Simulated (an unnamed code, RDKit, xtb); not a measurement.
# CH4FO2Si: a search for the lowest isomer

Task: start from the formula CH4FO2Si (odd number of electrons), draw up candidate structures, narrow them down in stages, and characterise the one that lies lowest at 298.15 K.

The funnel: GFN2-xTB relaxations, single points with a density functional, relaxations at B3LYP-D3(BJ)/def2-SVP, harmonic vibrations, and a last energy at a higher level. All values are calculated.

5 further runs of the same task are left out: 5 set aside as unsound or not needed.

### 1 Possible bonding patterns

All bonding patterns within simple valence rules are listed by program: one Lewis structure each, at most two rings and one unusual centre or charged pair. O–O, O–halogen and N–halogen bonds and N–N–N chains are not drawn. That gives 39 candidates.

c011 [OH2+][SiH-]O[CH]F; c019 OC(O)[SiH]F; c021 O[CH][Si-]([OH2+])F; c033 OCO[SiH]F; c035 O[C](O)[SiH2]F; c049 OC[Si](O)F; c075 [O][SiH](O)CF; c095 O[SiH]OCF; c105 [CH2]O[Si-]([OH2+])F; c126 [CH2]O[Si@H](O)F; c153 O[SiH2][C](O)F; c196 CO[Si@H]([O])F; c197 O[SiH](O)[CH]F; c217 O[Si-]([OH2+])[CH]F; c244 [O][Si@H](F)CO; c255 [O][SiH2]OCF; c262 O[C](F)[SiH-][OH2+]; c334 CO[Si](O)F; c358 [O]CO[SiH2]F; c377 O[CH][OH+][SiH-]F; c519 C[Si]([O])(O)F; c568 O[SiH2]O[CH]F; c579 [O]C(O)[SiH2]F; c615 OC(O)(F)[SiH2]; c638 [O]C[Si@H](O)F; c642 O[C](F)[OH+][SiH2-]; c667 [O][C@H](F)O[SiH3]; c685 O[SiH][C@H](O)F; c717 [CH2][OH+][Si-](O)F; c725 [O]C(O)(F)[SiH3]; c747 [O][C@H](F)[SiH2]O; c751 [O][SiH2][C@H](O)F; c782 O[SiH-][OH+][CH]F; c812 O[C](F)O[SiH3]; c864 [CH2][Si](O)(O)F; c867 O[CH][Si@H](O)F; c871 O[Si](O)CF; c881 O[C@H](F)O[SiH2]; c923 O[CH]O[SiH2]F.

Candidates are built by distance geometry, with a force field where one applies, in up to four conformers (letters a to d). 6 starts with atoms placed at random are added, to find patterns that the rules miss.

**Question.** With final energies at CCSD(T)/def2-SVP + MP2/def2-TZVPP - MP2/def2-SVP, which structure will this search put lowest in free energy, and by what margin?

| quantity | value |
| --- | --- |
| lowest structure found | [CH2][Si](O)(O)F, doublet, C1 |
| next finalist | CO[Si](O)F, doublet, 21.9 kcal/mol higher in G |
| share at equilibrium, among the finalists | 100.0 % |
| harmonic wavenumbers, lowest and highest (B3LYP-D3(BJ)/def2-SVP) | 77 and 3881 cm⁻¹ |
| rotational constants, same geometry | 0.1318, 0.1271, 0.1188 cm⁻¹ |
| dipole moment (PBE0/def2-TZVPD) | 1.42 D |
| HOMO energy (highest over α and β) (PBE0/def2-TZVPD) | -7.53 eV |
| LUMO energy (lowest over α and β) (PBE0/def2-TZVPD) | -2.67 eV |
| vertical ionisation energy (to the singlet cation) | 10.05 eV |
| vertical electron affinity | 0.82 eV |
| vertical quartet less doublet | +7.74 eV |

`[CH2][Si](O)(O)F` comes out lowest. Among the finalists first place is clear (21.9 kcal/mol); structures outside the list aren't covered. HF/STO-3G, r2SCAN-D4/def2-SVP, B3LYP-D3(BJ)/def2-SVP, HF/def2-SVP and MP2/def2-SVP already put its bonding pattern lowest among the structures in one piece; GFN2-xTB favours the doublet [CH2]O[Si@H](O)F (c126c, not a finalist). 22 minima inside the window were never screened. Lowest found is not proven lowest: the search is finite, and each finalist counts with one conformer. Patterns outside the rules of the enumeration were met only by chance.

One program was a development build of the unnamed code.
